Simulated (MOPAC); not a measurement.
**GaICl2 (SMILES [Cl][Ga]([Cl])[I]) at PM7**

Aim: the vertical ionisation energy of GaICl2 at PM7, from 2 runs. 

The calculation is run with MOPAC 23.2.5.

7 further runs of the same task are left out: 7 set aside as unsound or not needed.

## 1. The structure to begin with

GaICl2: 4 atoms, total charge 0, spin state singlet. SMILES: `[Cl][Ga]([Cl])[I]`. Geometry: optimised at PM7.

Bond lengths: Cl1–Ga2 2.096 Å, Ga2–Cl3 2.096 Å, Ga2–I4 2.485 Å. Angles: Cl1–Ga2–Cl3 118.9°, Cl1–Ga2–I4 120.5°, Cl3–Ga2–I4 120.5°.

## 2. The harmonic vibrations at PM7

input.mop

```
PM7 FORCE THERMO CHARGE=0 AUX(PRECISION=9) THREADS=1
frequencies of Cl2GaI

Cl     1.461324 1     0.310510 1     1.542610 1
Ga     0.066429 1    -0.088856 1     0.030348 1
Cl    -0.317643 1    -2.081327 1    -0.493768 1
I     -1.113070 1     1.770207 1    -1.122891 1
```

The run is started by

```sh
$ mopac input.mop
```

input.out:

```text
MOPAC v23.2.5
PM7 CALCULATION RESULTS
[...]
           Empirical Formula: Cl2 Ga I  =     4 atoms
      MOLECULAR POINT GROUP   :   C2v
[...]
 DIPOLE           X         Y         Z       TOTAL
 POINT-CHG.     0.594    -1.008     0.000     1.170
 HYBRID        -0.411     0.697     0.000     0.809
 SUM            0.183    -0.311     0.000     0.361
          GRADIENT NORM =   0.00378
[...]
          ZERO POINT ENERGY       2.191 KCAL/MOL
[...]
 FREQUENCY            80.49         Ga2 -- I 4         +46.7% (211.1%)      0.0%
[...]
 FREQUENCY            96.23         Ga2 -- Cl3         +42.2% ( 88.1%)      0.2%
[...]
 FREQUENCY           105.40         Cl1 -- Ga2         +36.9% ( 81.0%)      0.0%
[...]
 FREQUENCY           275.59         Ga2 -- I 4         +54.7% (101.0%)    100.0%
[...]
 FREQUENCY           462.39         Ga2 -- Cl3         +42.5% ( 74.9%)     74.3%
[...]
 FREQUENCY           512.32         Ga2 -- Cl3         +43.4% ( 77.0%)     92.0%
[...]
   TEMP. (K)   PARTITION FUNCTION   H.O.F.    ENTHALPY  HEAT CAPACITY ENTROPY
                                   KCAL/MOL   CAL/MOLE    CAL/K/MOL  CAL/K/MOL
 298.00  VIB.     0.3484D+02                  1980.8043    10.1324    13.7032
         ROT.     0.4385D+06                   888.2803     2.9808    28.7970
         INT.     0.1528D+08                  2869.0846    13.1132    42.5001
         TRA.     0.4231D+28                  1480.4672     4.9680    42.6493
         TOT.                      -70.649    4349.5518    18.0812    85.1494
 200.00  VIB.     0.1057D+02                  1047.4599     8.7459     9.9236
         ROT.     0.2411D+06                   596.1613     2.9808    27.6083
[...]
           FORCE CONSTANT IN CARTESIAN COORDINATES (Millidynes/A)
    ATOM   CHEMICAL       X               Y               Z
   NUMBER   SYMBOL  FORCE CONSTANT  FORCE CONSTANT  FORCE CONSTANT
      1      Cl        3.240379        0.105972        0.037186
      2      Ga        4.485088        4.248326        0.297656
      3      Cl        0.826515        2.519836        0.037186
      4       I        0.713825        1.903582        0.026729
[...]
 * JOB ENDED NORMALLY *
[...]
```

It took 0.08 s on 1 thread of Intel Xeon 6975P-C (Granite Rapids), shared host.

## 3. The doublet cation: the energy at PM7

cl2gai.mop

```
PM7 DOUBLET 1SCF DISP CHARGE=1 AUX(PRECISION=9) THREADS=1
energy of Cl2GaI

Cl     1.461324 1     0.310510 1     1.542610 1
Ga     0.066429 1    -0.088856 1     0.030348 1
Cl    -0.317643 1    -2.081327 1    -0.493768 1
I     -1.113070 1     1.770207 1    -1.122891 1
```

The run is started by

```sh
$ mopac cl2gai.mop
```

cl2gai.out:

```text
MOPAC v23.2.5
PM7 CALCULATION RESULTS

 *  PM7        - The PM7 Hamiltonian to be used
 *  DOUBLET    - SPIN STATE DEFINED AS A DOUBLET
 *
 *
 *
 *                 CHARGE ON SYSTEM = +1
 *
 *
 *
 *  1SCF       - DO 1 SCF AND THEN STOP
 *  THREADS=1  - MULTI-THREADING NOT USED
 *  AUX        - OUTPUT AUXILIARY INFORMATION
 *  DISP       - PRINT DISPERSION AND HYDROGEN BOND ENERGIES
PM7 DOUBLET 1SCF DISP CHARGE=1 AUX(PRECISION=9) THREADS=1
 energy of Cl2GaI

   ATOM   CHEMICAL          X               Y               Z
  NUMBER   SYMBOL      (ANGSTROMS)     (ANGSTROMS)     (ANGSTROMS)

     1      Cl          1.46132400  *   0.31051000  *   1.54261000  *
     2      Ga          0.06642900  *  -0.08885600  *   0.03034800  *
     3      Cl         -0.31764300  *  -2.08132700  *  -0.49376800  *
     4       I         -1.11307000  *   1.77020700  *  -1.12289100  *

          CARTESIAN COORDINATES

    NO.       ATOM           X           Y           Z

     1        Cl          1.4613      0.3105      1.5426
     2        Ga          0.0664     -0.0889      0.0303
     3        Cl         -0.3176     -2.0813     -0.4938
     4         I         -1.1131      1.7702     -1.1229

           Empirical Formula: Cl2 Ga I  =     4 atoms

      MOLECULAR POINT GROUP   :   C2v

 DOUBLET STATE CALCULATION

          UHF CALCULATION, NO. OF ALPHA ELECTRONS =   12
                           NO. OF BETA  ELECTRONS =   11

 -------------------------------------------------------------------------------
 PM7 DOUBLET 1SCF DISP CHARGE=1 AUX(PRECISION=9) THREADS=1
 energy of Cl2GaI

     1SCF WAS SPECIFIED, SO BFGS WAS NOT USED
     SCF FIELD WAS ACHIEVED

                              PM7 CALCULATION

          FINAL HEAT OF FORMATION =        154.22152 KCAL/MOL =     645.26285 KJ/MOL

          TOTAL ENERGY            =     -18687.23331 KCAL/MOL = ELECTRONIC ENERGY + CORE-CORE REPULSION
          ENERGY OF ATOMS         =      18841.93764 KCAL/MOL
                              SUM =        154.70433 KCAL/MOL
          DISPERSION ENERGY       =         -0.48281 KCAL/MOL
                              SUM =        154.22152 KCAL/MOL = FINAL HEAT OF FORMATION

          TOTAL ENERGY            =       -810.35513 EV
          ELECTRONIC ENERGY       =      -1682.35510 EV
          CORE-CORE REPULSION     =        871.99997 EV
          COSMO AREA              =        143.43 SQUARE ANGSTROMS
          COSMO VOLUME            =        135.05 CUBIC ANGSTROMS

          IONIZATION POTENTIAL    =         15.248000 EV
          ALPHA SOMO LUMO (EV)    =        -15.248 -5.491
          BETA  SOMO LUMO (EV)    =        -15.304 -9.492
          NO. OF ALPHA ELECTRONS  =         12
          NO. OF BETA  ELECTRONS  =         11
          MOLECULAR WEIGHT        =        267.5455         POINT GROUP:  C2v

          MOLECULAR DIMENSIONS (Angstroms)

            Atom       Atom       Distance
            I     4   Cl     1     3.98285
           Cl     3   Cl     1     3.21801
           Cl     1   Ga     2     0.00004

          SCF CALCULATIONS        =          1

          WALL-CLOCK TIME         =      0.008 SECONDS
          COMPUTATION TIME        =      0.007 SECONDS

   ATOM   CHEMICAL          X               Y               Z
  NUMBER   SYMBOL      (ANGSTROMS)     (ANGSTROMS)     (ANGSTROMS)

     1      Cl          1.46132400  *   0.31051000  *   1.54261000  *
     2      Ga          0.06642900  *  -0.08885600  *   0.03034800  *
     3      Cl         -0.31764300  *  -2.08132700  *  -0.49376800  *
     4       I         -1.11307000  *   1.77020700  *  -1.12289100  *

                             CARTESIAN COORDINATES

   1   Cl        1.461324000     0.310510000     1.542610000
   2   Ga        0.066429000    -0.088856000     0.030348000
   3   Cl       -0.317643000    -2.081327000    -0.493768000
   4    I       -1.113070000     1.770207000    -1.122891000

           Empirical Formula: Cl2 Ga I  =     4 atoms

      MOLECULAR POINT GROUP   :   C2v

          ALPHA EIGENVALUES
 -33.03968 -30.19719 -29.32743 -21.80970 -17.54257 -16.86061 -16.18806 -15.66451
 -15.65600 -15.47722 -15.34532 -15.24800  -5.49067  -5.37308  -4.69043  -4.16996
  64.05808  64.44774  64.60392  65.17529  65.24733  65.25893  65.58765  65.61867
  66.18683  66.24052 105.77894 106.09001 106.38656 107.86805 108.00899

           BETA EIGENVALUES
 -32.06842 -29.25521 -29.04065 -21.52269 -17.44146 -16.81940 -16.18914 -15.66165
 -15.65189 -15.49334 -15.30411  -9.49179  -5.48275  -5.20214  -4.63374  -4.11220
  64.07151  64.45849  64.61747  65.18725  65.26336  65.26958  65.58916  65.61997
  66.18829  66.24134 108.22947 108.35555 109.49065 109.88387 110.26942

              NET ATOMIC CHARGES AND DIPOLE CONTRIBUTIONS

  ATOM NO.   TYPE          CHARGE      No. of ELECS.   s-Pop       p-Pop       d-Pop
    1         Cl          -0.104958        7.1050     1.99054     5.11080     0.00362
    2         Ga           0.431301        2.5687     1.19448     1.37422
    3         Cl          -0.104963        7.1050     1.99054     5.11081     0.00362
    4          I           0.778620        6.2214     1.89414     4.32226     0.00498
 DIPOLE           X         Y         Z       TOTAL
 POINT-CHG.    -2.877     4.534    -2.813     6.062
 HYBRID         0.293    -0.461     0.286     0.617
 SUM           -2.584     4.073    -2.527     5.445

          ATOMIC ORBITAL ELECTRON POPULATIONS

     Atom    s        px        py        pz      x^2-y^2     xz        z^2       yz        xy
    1 Cl   1.99054   1.60941   1.94929   1.55210   0.00041   0.00225   0.00030   0.00035   0.00031
    2 Ga   1.19448   0.36849   0.60270   0.40303
    3 Cl   1.99054   1.93149   1.26680   1.91251   0.00197   0.00006   0.00062   0.00057   0.00041
    4  I   1.89414   1.59488   1.19910   1.52828   0.00065   0.00076   0.00033   0.00162   0.00162

                    (SZ)    =    0.500000
                    (S**2)  =    0.753476

          ATOMIC ORBITAL SPIN POPULATIONS

    Atom   Total    s     px     py     pz   x^2-y^2  xz     z^2    yz     xy
         Atomic
    1 Cl  0.0149 -0.000  0.007 -0.001  0.008 -0.000 -0.000 -0.000  0.000  0.000
    2 Ga -0.0026  0.003 -0.001 -0.003 -0.002
    3 Cl  0.0149 -0.000 -0.000  0.015  0.000 -0.000  0.000 -0.000  0.000  0.000
    4  I  0.9728  0.018  0.232  0.416  0.306  0.000  0.000  0.000 -0.000  0.000

 *                    *
 * JOB ENDED NORMALLY *
 *                    *

 TOTAL JOB TIME:             0.01 SECONDS

 == MOPAC DONE ==
```

Wall time 0.04 s (1 thread of Intel Xeon 6975P-C (Granite Rapids), shared host).

## 4. Summary of results

Level: PM7.

| quantity | value |
| --- | --- |
| run 2, PM7: heat of formation | -70.6 kcal/mol |
| run 2, PM7: lowest harmonic wavenumber | 80 cm⁻¹ |
| run 2, PM7: highest harmonic wavenumber | 512 cm⁻¹ |
| run 2, PM7: zero-point energy | 9.2 kJ/mol |
| doublet cation: total energy | -29.78000 Eh |
| doublet cation: HOMO energy (over α and β) | -15.25 eV |
| doublet cation: LUMO energy (over α and β) | -9.49 eV |
| doublet cation: dispersion energy | -2.02 kJ/mol |
| doublet cation: heat of formation | 154.2 kcal/mol |
| doublet cation: ⟨S²⟩ | 0.753 |
| vertical ionisation energy (to the doublet cation) | 9.751 eV |

Removing an electron at fixed nuclei costs 9.75 eV (941 kJ/mol). All 6 modes (run 2, PM7) are real, so the shape is a minimum at this level.
